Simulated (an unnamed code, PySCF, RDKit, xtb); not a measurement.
# C2H9AlBN: ranking a sample of isomers, part 2 of 3

A sample of isomers of C2H9AlBN is drawn. Aim: find which of them has the lowest free energy at 298.15 K, then its properties. The sample is small against all isomers, and the most stable one of this formula need not be in it.

xtb, the unnamed code and PySCF; isolated molecules. Earlier steps stand in the parts before.

## Step 5: Relaxing the best candidates

3 candidates are relaxed at PBE0-D3(BJ)/def2-SVP (chosen among the lowest in one piece, one conformer a pattern). The first, c120b:

input.yaml reads:

```yaml
crystal:
  periodic: [false, false, false]
  atoms:
    - {symbol: C, position_ang: [-2.346152, -0.067295, 0.708148]}
    - {symbol: C, position_ang: [0.611244, -0.957597, -0.947725]}
    - {symbol: Al, position_ang: [-0.607669, -1.103277, 0.619652]}
    - {symbol: B, position_ang: [-3.293421, -1.210506, 0.357827]}
    - {symbol: N, position_ang: [-0.216140, -2.144543, 2.008245]}
    - {symbol: H, position_ang: [-3.745857, -1.899550, 1.195153]}
    - {symbol: H, position_ang: [-3.556190, -1.442982, -0.764429]}
    - {symbol: H, position_ang: [-2.412035, 0.342283, 1.719888]}
    - {symbol: H, position_ang: [-2.252644, 0.744023, -0.018924]}
    - {symbol: H, position_ang: [1.575045, -0.526406, -0.660732]}
    - {symbol: H, position_ang: [0.211305, -0.338888, -1.756438]}
    - {symbol: H, position_ang: [0.833601, -1.939053, -1.376631]}
    - {symbol: H, position_ang: [-0.835471, -2.326515, 2.788977]}
    - {symbol: H, position_ang: [0.620764, -2.697409, 2.141687]}
basis:
  gaussian:
    orbitals: def2-SVP
relax:
  f_tol: 0.006
total_charge: 0
scf:
  lower_state_search: "off"
hamiltonian:
  xc: {name: PBE0}
  dispersion: d3bj
```

Launch:

```
$ dft run input.yaml --threads 2 --pin off --max-ram 5220MiB --events-out events.jsonl --progress --plain --runs-dir runs
```

Log:

```text
Warning: RAYON_NUM_THREADS=2 ignored (pool sized by the plan → 2); use --threads N
The last accepted step is kept in runs//last_step.txt (removed where the run ends without a failure and the disk answers)
Functional definition: PBE0
  name "PBE0"
  parameter a = 0.25
  parameter kappa = 0.804
  parameter beta = 0.06672455060314922
  exchange = (1 - a)*pbe_x(kappa = kappa, mu = beta*pi^2/3) + a*exact_x
  correlation = pbe_c(beta = beta)
these checks for a lower state are left out or cut short: stability, starts, cluster_reference, orbital_swaps, neighbouring_geometries, increment
1308 factors; integrals over basis functions are off by at most 3.3e-4 eV
mean field evaluation 1: about -10957.5375 eV, gradient 7.7e1 eV
mean field evaluation 2: about -10946.7134 eV, gradient 9.7e1 eV
mean field evaluation 4: about -10971.1281 eV, gradient 4.5e0 eV
mean field evaluation 8: about -10971.2016 eV, gradient 4.5e-2 eV
mean field evaluation 16: about -10971.2016 eV, gradient 1.2e-5 eV
mean field -10971.20160081 eV, -403.1842222822 hartree, gradient 3.5e-6 eV, S^2 0.000000; 0 other end points of the search recorded, 0 dependent functions left out
the calculation of the forces begins
reference -10971.20163412 eV, -403.1842235064 hartree; 23, 23 occupied and 96, 96 virtual orbitals, 1308 factors
relax step   1: F+E_penalty+E_count = -10971.43386236 eV  Δ(F+E_penalty+E_count) = +0.000e0 eV  max|allowed force component| = 1.120e0 eV/Å  Δτ_max = 0.0000 Å  (15 SCF iters, accepted)
these checks for a lower state are left out or cut short: stability, starts, cluster_reference, orbital_swaps, neighbouring_geometries, increment
1308 factors; integrals over basis functions are off by at most 3.5e-4 eV
mean field -10971.26346254 eV, -403.1864956588 hartree, gradient 1.8e-6 eV, S^2 0.000000; 0 other end points of the search recorded, 0 dependent functions left out
the calculation of the forces begins
reference -10971.26349593 eV, -403.1864968860 hartree; 23, 23 occupied and 96, 96 virtual orbitals, 1308 factors
relax step   2: F+E_penalty+E_count = -10971.49756763 eV  Δ(F+E_penalty+E_count) = -6.371e-2 eV  max|allowed force component| = 7.664e-1 eV/Å  Δτ_max = 0.0777 Å  (19 SCF iters, accepted)
these checks for a lower state are left out or cut short: stability, starts, cluster_reference, orbital_swaps, neighbouring_geometries, increment
1308 factors; integrals over basis functions are off by at most 3.6e-4 eV
mean field evaluation 32: about -10971.2838 eV, gradient 1.2e-6 eV
mean field -10971.28378365 eV, -403.1872424459 hartree, gradient 1.2e-6 eV, S^2 0.000000; 0 other end points of the search recorded, 0 dependent functions left out
the calculation of the forces begins
reference -10971.28381695 eV, -403.1872436696 hartree; 23, 23 occupied and 96, 96 virtual orbitals, 1308 factors
relax step   3: F+E_penalty+E_count = -10971.51904417 eV  Δ(F+E_penalty+E_count) = -2.148e-2 eV  max|allowed force component| = 2.104e-1 eV/Å  Δτ_max = 0.0567 Å  (20 SCF iters, accepted)
[... from here on, the SCF cycles and remarks between the steps are left out ...]
relax step   4: F+E_penalty+E_count = -10971.52127211 eV  Δ(F+E_penalty+E_count) = -2.228e-3 eV  max|allowed force component| = 1.188e-1 eV/Å  Δτ_max = 0.0141 Å  (15 SCF iters, accepted)
relax step   5: F+E_penalty+E_count = -10971.52194307 eV  Δ(F+E_penalty+E_count) = -6.710e-4 eV  max|allowed force component| = 3.195e-2 eV/Å  Δτ_max = 0.0091 Å  (14 SCF iters, accepted)
relax step   6: F+E_penalty+E_count = -10971.52217216 eV  Δ(F+E_penalty+E_count) = -2.291e-4 eV  max|allowed force component| = 2.434e-2 eV/Å  Δτ_max = 0.0127 Å  (13 SCF iters, accepted)
relax step   7: F+E_penalty+E_count = -10971.52242820 eV  Δ(F+E_penalty+E_count) = -2.560e-4 eV  max|allowed force component| = 1.416e-2 eV/Å  Δτ_max = 0.0190 Å  (20 SCF iters, accepted)
relax step   8: F+E_penalty+E_count = -10971.52263643 eV  Δ(F+E_penalty+E_count) = -2.082e-4 eV  max|allowed force component| = 2.541e-2 eV/Å  Δτ_max = 0.0267 Å  (20 SCF iters, accepted)
relax step   9: F+E_penalty+E_count = -10971.52281893 eV  Δ(F+E_penalty+E_count) = -1.825e-4 eV  max|allowed force component| = 6.782e-2 eV/Å  Δτ_max = 0.0514 Å  (19 SCF iters, accepted)
relax step  10: F+E_penalty+E_count = -10971.52278990 eV  Δ(F+E_penalty+E_count) = +2.904e-5 eV  max|allowed force component| = 8.272e-2 eV/Å  Δτ_max = 0.0236 Å  (20 SCF iters, rejected (line search))
relax step  11: F+E_penalty+E_count = -10971.52330025 eV  Δ(F+E_penalty+E_count) = -4.813e-4 eV  max|allowed force component| = 2.785e-2 eV/Å  Δτ_max = 0.0115 Å  (13 SCF iters, accepted)
relax step  12: F+E_penalty+E_count = -10971.52396003 eV  Δ(F+E_penalty+E_count) = -6.598e-4 eV  max|allowed force component| = 2.538e-2 eV/Å  Δτ_max = 0.0519 Å  (19 SCF iters, accepted)
relax step  13: F+E_penalty+E_count = -10971.52019956 eV  Δ(F+E_penalty+E_count) = +3.760e-3 eV  max|allowed force component| = 3.090e-1 eV/Å  Δτ_max = 0.1474 Å  (18 SCF iters, rejected (line search))
relax step  14: F+E_penalty+E_count = -10971.52146430 eV  Δ(F+E_penalty+E_count) = +2.496e-3 eV  max|allowed force component| = 1.156e-1 eV/Å  Δτ_max = 0.0444 Å  (19 SCF iters, rejected (line search))
relax step  15: F+E_penalty+E_count = -10971.52436310 eV  Δ(F+E_penalty+E_count) = -4.031e-4 eV  max|allowed force component| = 1.439e-2 eV/Å  Δτ_max = 0.0222 Å  (20 SCF iters, accepted)
relax step  16: F+E_penalty+E_count = -10971.52525757 eV  Δ(F+E_penalty+E_count) = -8.945e-4 eV  max|allowed force component| = 8.110e-2 eV/Å  Δτ_max = 0.0732 Å  (19 SCF iters, accepted)
relax step  17: F+E_penalty+E_count = -10971.52486145 eV  Δ(F+E_penalty+E_count) = +3.961e-4 eV  max|allowed force component| = 1.749e-1 eV/Å  Δτ_max = 0.0731 Å  (19 SCF iters, rejected (line search))
relax step  18: F+E_penalty+E_count = -10971.52622361 eV  Δ(F+E_penalty+E_count) = -9.660e-4 eV  max|allowed force component| = 3.663e-2 eV/Å  Δτ_max = 0.0356 Å  (19 SCF iters, accepted)
relax step  19: F+E_penalty+E_count = -10971.52719968 eV  Δ(F+E_penalty+E_count) = -9.761e-4 eV  max|allowed force component| = 5.296e-2 eV/Å  Δτ_max = 0.0549 Å  (19 SCF iters, accepted)
relax step  20: F+E_penalty+E_count = -10971.52809091 eV  Δ(F+E_penalty+E_count) = -8.912e-4 eV  max|allowed force component| = 1.216e-1 eV/Å  Δτ_max = 0.0823 Å  (19 SCF iters, accepted)
relax step  21: F+E_penalty+E_count = -10971.52847593 eV  Δ(F+E_penalty+E_count) = -3.850e-4 eV  max|allowed force component| = 1.444e-1 eV/Å  Δτ_max = 0.0637 Å  (19 SCF iters, accepted)
relax step  22: F+E_penalty+E_count = -10971.53052051 eV  Δ(F+E_penalty+E_count) = -2.045e-3 eV  max|allowed force component| = 8.756e-2 eV/Å  Δτ_max = 0.0346 Å  (19 SCF iters, accepted)
relax step  23: F+E_penalty+E_count = -10971.53168338 eV  Δ(F+E_penalty+E_count) = -1.163e-3 eV  max|allowed force component| = 2.543e-2 eV/Å  Δτ_max = 0.0396 Å  (19 SCF iters, accepted)
relax step  24: F+E_penalty+E_count = -10971.53317344 eV  Δ(F+E_penalty+E_count) = -1.490e-3 eV  max|allowed force component| = 6.400e-2 eV/Å  Δτ_max = 0.0917 Å  (19 SCF iters, accepted)
relax step  25: F+E_penalty+E_count = -10971.53263901 eV  Δ(F+E_penalty+E_count) = +5.344e-4 eV  max|allowed force component| = 2.062e-1 eV/Å  Δτ_max = 0.0862 Å  (19 SCF iters, rejected (line search))
relax step  26: F+E_penalty+E_count = -10971.53287842 eV  Δ(F+E_penalty+E_count) = +2.950e-4 eV  max|allowed force component| = 1.214e-1 eV/Å  Δτ_max = 0.0431 Å  (20 SCF iters, rejected (line search))
relax step  27: F+E_penalty+E_count = -10971.53373886 eV  Δ(F+E_penalty+E_count) = -5.654e-4 eV  max|allowed force component| = 5.484e-3 eV/Å  Δτ_max = 0.0207 Å  (20 SCF iters, accepted)
relax step  28: F+E_penalty+E_count = -10971.53440169 eV  Δ(F+E_penalty+E_count) = -6.628e-4 eV  max|allowed force component| = 2.256e-2 eV/Å  Δτ_max = 0.0522 Å  (19 SCF iters, accepted)
relax step  29: F+E_penalty+E_count = -10971.53124739 eV  Δ(F+E_penalty+E_count) = +3.154e-3 eV  max|allowed force component| = 2.910e-1 eV/Å  Δτ_max = 0.1297 Å  (18 SCF iters, rejected (line search))
relax step  30: F+E_penalty+E_count = -10971.53485798 eV  Δ(F+E_penalty+E_count) = -4.563e-4 eV  max|allowed force component| = 1.930e-2 eV/Å  Δτ_max = 0.0399 Å  (19 SCF iters, accepted)
relax step  31: F+E_penalty+E_count = -10971.53470408 eV  Δ(F+E_penalty+E_count) = +1.539e-4 eV  max|allowed force component| = 9.321e-2 eV/Å  Δτ_max = 0.0732 Å  (19 SCF iters, rejected (line search))
relax step  32: F+E_penalty+E_count = -10971.53517521 eV  Δ(F+E_penalty+E_count) = -3.172e-4 eV  max|allowed force component| = 1.830e-2 eV/Å  Δτ_max = 0.0357 Å  (19 SCF iters, accepted)
relax step  33: F+E_penalty+E_count = -10971.53532115 eV  Δ(F+E_penalty+E_count) = -1.459e-4 eV  max|allowed force component| = 3.699e-2 eV/Å  Δτ_max = 0.0367 Å  (19 SCF iters, accepted)
relax step  34: F+E_penalty+E_count = -10971.53550716 eV  Δ(F+E_penalty+E_count) = -1.860e-4 eV  max|allowed force component| = 5.281e-2 eV/Å  Δτ_max = 0.0402 Å  (19 SCF iters, accepted)
relax step  35: F+E_penalty+E_count = -10971.53557431 eV  Δ(F+E_penalty+E_count) = -6.715e-5 eV  max|allowed force component| = 3.991e-2 eV/Å  Δτ_max = 0.0087 Å  (13 SCF iters, accepted)
relax step  36: F+E_penalty+E_count = -10971.53568968 eV  Δ(F+E_penalty+E_count) = -1.154e-4 eV  max|allowed force component| = 2.241e-2 eV/Å  Δτ_max = 0.0039 Å  (13 SCF iters, accepted)
relax step  37: F+E_penalty+E_count = -10971.53576815 eV  Δ(F+E_penalty+E_count) = -7.846e-5 eV  max|allowed force component| = 1.009e-2 eV/Å  Δτ_max = 0.0145 Å  (13 SCF iters, accepted)
relax step  38: F+E_penalty+E_count = -10971.53584347 eV  Δ(F+E_penalty+E_count) = -7.532e-5 eV  max|allowed force component| = 6.915e-3 eV/Å  Δτ_max = 0.0270 Å  (20 SCF iters, accepted)
relax step  39: F+E_penalty+E_count = -10971.53589059 eV  Δ(F+E_penalty+E_count) = -4.712e-5 eV  max|allowed force component| = 9.229e-3 eV/Å  Δτ_max = 0.0299 Å  (20 SCF iters, accepted)
relax step  40: F+E_penalty+E_count = -10971.53591267 eV  Δ(F+E_penalty+E_count) = -2.208e-5 eV  max|allowed force component| = 8.261e-3 eV/Å  Δτ_max = 0.0137 Å  (13 SCF iters, accepted)
relax step  41: F+E_penalty+E_count = -10971.53593496 eV  Δ(F+E_penalty+E_count) = -2.229e-5 eV  max|allowed force component| = 1.731e-2 eV/Å  Δτ_max = 0.0310 Å  (20 SCF iters, accepted)
relax step  42: F+E_penalty+E_count = -10971.53599839 eV  Δ(F+E_penalty+E_count) = -6.343e-5 eV  max|allowed force component| = 1.450e-2 eV/Å  Δτ_max = 0.0311 Å  (20 SCF iters, accepted)
relax step  43: F+E_penalty+E_count = -10971.53611968 eV  Δ(F+E_penalty+E_count) = -1.213e-4 eV  max|allowed force component| = 1.944e-2 eV/Å  Δτ_max = 0.0262 Å  (20 SCF iters, accepted)
relax step  44: F+E_penalty+E_count = -10971.53623235 eV  Δ(F+E_penalty+E_count) = -1.127e-4 eV  max|allowed force component| = 2.259e-2 eV/Å  Δτ_max = 0.0302 Å  (19 SCF iters, accepted)
relax step  45: F+E_penalty+E_count = -10971.53630573 eV  Δ(F+E_penalty+E_count) = -7.338e-5 eV  max|allowed force component| = 2.382e-2 eV/Å  Δτ_max = 0.0206 Å  (20 SCF iters, accepted)
relax step  46: F+E_penalty+E_count = -10971.53637004 eV  Δ(F+E_penalty+E_count) = -6.432e-5 eV  max|allowed force component| = 2.693e-2 eV/Å  Δτ_max = 0.0267 Å  (20 SCF iters, accepted)
relax step  47: F+E_penalty+E_count = -10971.53638814 eV  Δ(F+E_penalty+E_count) = -1.810e-5 eV  max|allowed force component| = 3.897e-2 eV/Å  Δτ_max = 0.0288 Å  (20 SCF iters, accepted)
relax step  48: F+E_penalty+E_count = -10971.53648407 eV  Δ(F+E_penalty+E_count) = -9.593e-5 eV  max|allowed force component| = 2.511e-2 eV/Å  Δτ_max = 0.0158 Å  (13 SCF iters, accepted)
relax step  49: F+E_penalty+E_count = -10971.53652158 eV  Δ(F+E_penalty+E_count) = -3.751e-5 eV  max|allowed force component| = 1.291e-2 eV/Å  Δτ_max = 0.0142 Å  (13 SCF iters, accepted)
relax step  50: F+E_penalty+E_count = -10971.53659883 eV  Δ(F+E_penalty+E_count) = -7.725e-5 eV  max|allowed force component| = 6.965e-3 eV/Å  Δτ_max = 0.0087 Å  (13 SCF iters, accepted)
relax step  51: F+E_penalty+E_count = -10971.53663154 eV  Δ(F+E_penalty+E_count) = -3.271e-5 eV  max|allowed force component| = 5.877e-3 eV/Å  Δτ_max = 0.0195 Å  (13 SCF iters, accepted)
relax step  52: F+E_penalty+E_count = -10971.53664912 eV  Δ(F+E_penalty+E_count) = -1.758e-5 eV  max|allowed force component| = 5.786e-3 eV/Å  Δτ_max = 0.0237 Å  (20 SCF iters, accepted)
these checks for a lower state are left out or cut short: stability, starts, cluster_reference, orbital_swaps, neighbouring_geometries, increment
1308 factors; integrals over basis functions are off by at most 4.6e-4 eV
mean field -10971.29995011 eV, -403.1878365523 hartree, gradient 1.7e-6 eV, S^2 0.000000; 0 other end points of the search recorded, 0 dependent functions left out
the calculation of the forces begins
reference -10971.29998311 eV, -403.1878377651 hartree; 23, 23 occupied and 96, 96 virtual orbitals, 1308 factors
relax step  53: F+E_penalty+E_count = -10971.53665511 eV  Δ(F+E_penalty+E_count) = -5.993e-6 eV  max|allowed force component| = 4.063e-3 eV/Å  Δτ_max = 0.0081 Å  (13 SCF iters, accepted)
Total energy: -10971.53668811 eV, -403.1965365135 hartree
Atom 0 at    -2.272774    -0.009378     0.662948 Å, force    -0.003314    -0.004063    -0.000727 eV/Å
Atom 1 at     0.672037    -0.886848    -0.877364 Å, force    -0.000572    -0.001826     0.003459 eV/Å
Atom 2 at    -0.630252    -1.144676     0.550378 Å, force     0.001848     0.001722     0.001583 eV/Å
Atom 3 at    -3.288644    -1.119092     0.533431 Å, force     0.001220     0.000756     0.000334 eV/Å
Atom 4 at    -0.392084    -2.356430     1.821290 Å, force     0.001417    -0.000183    -0.001152 eV/Å
Atom 5 at    -3.725937    -1.689945     1.511673 Å, force     0.001420     0.002199    -0.003099 eV/Å
Atom 6 at    -3.612234    -1.539205    -0.561019 Å, force     0.000455     0.001932     0.003424 eV/Å
Atom 7 at    -2.180076     0.501169     1.634892 Å, force    -0.000077    -0.001157    -0.002173 eV/Å
Atom 8 at    -2.131512     0.670486    -0.191523 Å, force    -0.000511    -0.000437     0.001377 eV/Å
Atom 9 at     1.063071     0.144339    -0.884649 Å, force    -0.000610     0.001551    -0.000023 eV/Å
Atom 10 at     0.201008    -1.051102    -1.861370 Å, force    -0.000628    -0.000365    -0.002894 eV/Å
Atom 11 at     1.531756    -1.570785    -0.799953 Å, force     0.000410    -0.000445     0.000313 eV/Å
Atom 12 at    -1.061159    -2.551054     2.558500 Å, force     0.001697    -0.000127    -0.001256 eV/Å
Atom 13 at     0.413178    -2.965194     1.917464 Å, force    -0.002754     0.000444     0.000834 eV/Å
Dipole moment:     0.413483    -0.011295     0.134782 e Å
Checks for a lower state left out: stability, starts, cluster_reference, orbital_swaps, neighbouring_geometries, increment
```

Run time: 84 s. Hardware: 2 threads of Intel Xeon 6975P-C (Granite Rapids), shared host.

Energy change by step (eV): 0.0000, -0.0637, -0.0852, -0.0874, -0.0881, -0.0883, -0.0886, -0.0888, -0.0890, -0.0889, -0.0894, -0.0901, -0.0863, -0.0876, -0.0905, -0.0914, -0.0910, -0.0924, -0.0933, -0.0942, -0.0946, -0.0967, -0.0978, -0.0993, -0.0988, -0.0990, -0.0999, -0.1005, -0.0974, -0.1010.

After the run. Bond lengths: C1–Al3 2.000 Å, C2–Al3 1.950 Å, C1–B4 1.510 Å, Al3–N5 1.772 Å, B4–H6 1.214 Å, B4–H7 1.216 Å, C1–H8 1.102 Å, C1–H9 1.101 Å, C2–H10 1.103 Å, C2–H11 1.103 Å, C2–H12 1.101 Å, N5–H13 1.014 Å, N5–H14 1.014 Å. Some angles: C1–Al3–C2 121.0°, C1–Al3–N5 117.3°, C2–Al3–N5 121.7°, Al3–C1–B4 97.5°, Al3–C1–H8 104.1°, Al3–C1–H9 101.6°, B4–C1–H8 118.2°, B4–C1–H9 118.3°, Al3–C2–H10 111.4°, Al3–C2–H11 110.4°.

## Step 6: Ranking at PBE0-D3(BJ)/def2-SVP

```tsv
label	spin	r2SCAN-D4/def2-SVP (kcal/mol)	PBE0-D3(BJ)/def2-SVP, relaxed (kcal/mol)	time
c120b	singlet	0.0	0.0	84 s
c604d	singlet	28.4	20.8	28 s
c811a	singlet	36.6	31.4	30 s
```

c120b: Bond lengths: C1–Al3 2.000 Å, C2–Al3 1.950 Å, C1–B4 1.510 Å, Al3–N5 1.772 Å, B4–H6 1.214 Å, B4–H7 1.216 Å, C1–H8 1.102 Å, C1–H9 1.101 Å, C2–H10 1.103 Å, C2–H11 1.103 Å, C2–H12 1.101 Å, N5–H13 1.014 Å, N5–H14 1.014 Å. Some angles: C1–Al3–C2 121.0°, C1–Al3–N5 117.3°, C2–Al3–N5 121.7°, Al3–C1–B4 97.5°, Al3–C1–H8 104.1°, Al3–C1–H9 101.6°, B4–C1–H8 118.2°, B4–C1–H9 118.3°, Al3–C2–H10 111.4°, Al3–C2–H11 110.4°.

c604d: Bond lengths: C1–Al3 2.080 Å, C2–Al3 1.954 Å, C1–B4 1.473 Å, C1–N5 1.481 Å, Al3–N5 2.000 Å, B4–H6 1.216 Å, B4–H7 1.210 Å, C1–H8 1.094 Å, N5–H9 1.017 Å, N5–H10 1.019 Å, Al3–H11 1.589 Å, C2–H12 1.103 Å, C2–H13 1.103 Å, C2–H14 1.101 Å. Some angles: C1–Al3–C2 127.0°, C1–Al3–N5 42.5°, C2–Al3–N5 115.2°, Al3–C1–B4 92.2°, Al3–C1–N5 65.8°, B4–C1–N5 122.2°, C1–N5–Al3 71.6°, C1–Al3–H11 108.5°, C2–Al3–H11 124.4°, N5–Al3–H11 107.9°.

c811a: Bond lengths: C1–Al3 2.013 Å, C2–Al3 1.954 Å, C1–B4 1.506 Å, C2–N5 1.512 Å, Al3–N5 2.029 Å, B4–H6 1.219 Å, B4–H7 1.215 Å, C1–H8 1.100 Å, C1–H9 1.101 Å, Al3–H10 1.587 Å, C2–H11 1.097 Å, C2–H12 1.097 Å, N5–H13 1.017 Å, N5–H14 1.018 Å. Some angles: C1–Al3–C2 118.5°, C1–Al3–N5 113.1°, C2–Al3–N5 44.6°, Al3–C1–B4 95.4°, Al3–C2–N5 70.3°, C2–N5–Al3 65.1°, C1–Al3–H10 121.2°, C2–Al3–H10 120.2°, N5–Al3–H10 110.8°, Al3–C1–H8 104.5°.

## Step 7: Harmonic analysis of the finalists

The lowest few in one piece go on as finalists. In this search the thermal terms come from GFN2-xTB at its own nearest minimum. The first, c120b:

start.xyz reads:

```xyz
14
c120b
C     -2.272774    -0.009378     0.662948
C      0.672037    -0.886848    -0.877364
Al    -0.630252    -1.144676     0.550378
B     -3.288644    -1.119092     0.533431
N     -0.392084    -2.356430     1.821290
H     -3.725937    -1.689945     1.511673
H     -3.612234    -1.539205    -0.561019
H     -2.180076     0.501169     1.634892
H     -2.131512     0.670486    -0.191523
H      1.063071     0.144339    -0.884649
H      0.201008    -1.051102    -1.861370
H      1.531756    -1.570785    -0.799953
H     -1.061159    -2.551054     2.558500
H      0.413178    -2.965194     1.917464
```

Launch:

```
$ xtb start.xyz --gfn 2 --ohess tight
```

Log (excerpt; [...] marks lines left out):

```text
[...]
         ::                     SUMMARY                     ::
         :::::::::::::::::::::::::::::::::::::::::::::::::::::
         :: total energy             -14.076609306178 Eh    ::
         :: gradient norm              0.000098448859 Eh/a0 ::
         :: HOMO-LUMO gap              4.097864367785 eV    ::
         ::.................................................::
         :: SCC energy               -14.268404753123 Eh    ::
         :: -> isotropic ES            0.061879567754 Eh    ::
         :: -> anisotropic ES          0.007503858244 Eh    ::
         :: -> anisotropic XC          0.002591952624 Eh    ::
         :: -> dispersion             -0.006691668318 Eh    ::
         :: repulsion energy           0.191795446945 Eh    ::
         :: add. restraining           0.000000000000 Eh    ::
         :: total charge              -0.000000000000 e     ::
         :::::::::::::::::::::::::::::::::::::::::::::::::::::
[...]
          | TOTAL ENERGY              -14.076609306187 Eh   |
          | TOTAL ENTHALPY            -13.963471597401 Eh   |
          | TOTAL FREE ENERGY         -14.006735235734 Eh   |
          | GRADIENT NORM               0.000098512622 Eh/α |
[...]
```

## Step 8: Zero-point energy and free-energy terms

As xtb prints them, at 298.15 K, with its own treatment of low modes:

```tsv
label	SMILES	spin	lowest mode (cm⁻¹)	zero-point (kcal/mol)	G − E (kcal/mol)
c120b	B[CH2][Al]([CH3])[NH2]	singlet	38i	64.6	43.8
c604d	[BH2][CH]1[NH2][AlH]1[CH3] ‡	singlet	22	64.5	44.0
c811a	[BH2][CH2][AlH]1[CH2][NH2]1 ‡	singlet	54	64.7	44.3
```

‡ marks the bonded skeleton alone, with all bonds drawn single: no Lewis structure was assigned that passes a check against the bond lengths.

c120b keeps an imaginary mode, a small one that points to a nearly free motion; the harmonic terms are rough for it.

(Continued in part 3 of 3.)
